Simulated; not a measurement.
# CdSnS2: the cost of one run

Method: DFT PBEsol, scalar-relativistic, plane waves, PAW.

5 further runs of the same task are left out: 5 set aside as unsound or not needed. Runs told in other sessions of the task aren't counted.

## Step 1: The starting structure

Symmetry: Fm-3m, No. 225, cubic system. Conventional cell: a = 5.739 Å, b = 5.739 Å, c = 5.739 Å, α = 90.00°, β = 90.00°, γ = 90.00°. Around Sn (site symmetry m-3m) lie 6 S at 2.87 Å. Around S (site symmetry m-3m) lie 6 Sn at 2.87 Å.

Coordinates:

```cif
data_structure
_symmetry_space_group_name_H-M 'P 1'
_symmetry_Int_Tables_number 1
_cell_length_a 4.0584
_cell_length_b 4.0584
_cell_length_c 4.0584
_cell_angle_alpha 60.000
_cell_angle_beta 60.000
_cell_angle_gamma 60.000
_cell_volume 47.27
loop_
_atom_site_label
_atom_site_type_symbol
_atom_site_fract_x
_atom_site_fract_y
_atom_site_fract_z
_atom_site_occupancy
Sn1 Sn 0.50000 0.50000 0.50000 1
S1 S 0.00000 0.00000 0.00000 1
```

It is the result of an earlier relaxation at this level (volume 23.63 Å³/atom; gap on the mesh: 0.70 eV).

## Step 2: Building the stack

6 atoms of CdS (111) lie on 6 atoms of SnS (111), with vacuum above and below. The planes that meet are S and S. The film is shifted by (0.5, 0.5) of the plane's vectors.

The stack as built. Its planes from the bottom up:

```
plane  atoms per cell  height over the lowest (Å)
    1              Sn                        0.00
    2               S                        1.66
    3              Sn                        3.31
    4               S                        4.97
    5              Sn                        6.63
    6               S                        8.28
    7               S                        9.66
    8              Cd                       10.56
    9               S                       13.07
   10              Cd                       13.97
   11               S                       16.48
   12              Cd                       17.37
```

## Step 3: Relaxing the stack

The input, input.yaml:

```yaml
crystal:
  lattice:
    - [4.0583734772, 0.0, 0.0]
    - [-2.0291867386, 3.5146545293, 0.0]
    - [0.0, 0.0, 32.3726251003]
  atoms:
    - { symbol: Sn, position: [0.3333333333, 0.6666666667, 0.2316772266] }
    - { symbol: S, position: [0.6666666667, 0.3333333333, 0.2828570129] }
    - { symbol: Sn, position: [0.0, 0.0, 0.3340367991] }
    - { symbol: S, position: [0.3333333333, 0.6666666667, 0.3852165854] }
    - { symbol: Sn, position: [0.6666666667, 0.3333333333, 0.4363963717] }
    - { symbol: S, position: [0.0, 0.0, 0.487576158] }
    - { symbol: S, position: [0.5, 0.5, 0.5302047677] }
    - { symbol: Cd, position: [0.8333358658, 0.1666717316, 0.5578765078] }
    - { symbol: S, position: [0.8333478737, 0.1666957474, 0.6354279005] }
    - { symbol: Cd, position: [0.1666837395, 0.833367479, 0.6630996406] }
    - { symbol: S, position: [0.1666957474, 0.8333914947, 0.7406510333] }
    - { symbol: Cd, position: [0.5000316132, 0.5000632263, 0.7683227734] }
basis:
  ecutwfc: 420
kpoints:
  mp_grid: { grid: [9, 9, 1] }
hamiltonian:
  xc: pbesol
scf:
  occupations: { method: gaussian, width: 0.05 }
output:
  forces: true
  eigenvalues: true
  populations: true
  write_density: true
  write_potential: true
  elf: true
  volumetric_format: npy
relax:
  adjacent_minimum: "off"
  f_tol: 0.03
  max_steps: 70
efield:
  axis: 3
  dipole_correction: true
  ramp_width: 0.04
```

Run with:

```sh
> dft run input.yaml --threads 4 --pin off --max-ram 10240MiB --backend cpu --events-out ev --progress --plain --runs-dir out
```

Q: Estimate wall time and peak memory on 4 threads of Intel Xeon 6975P-C (Granite Rapids), shared host.

About 6.7 min, with a peak of 1.9 GiB.
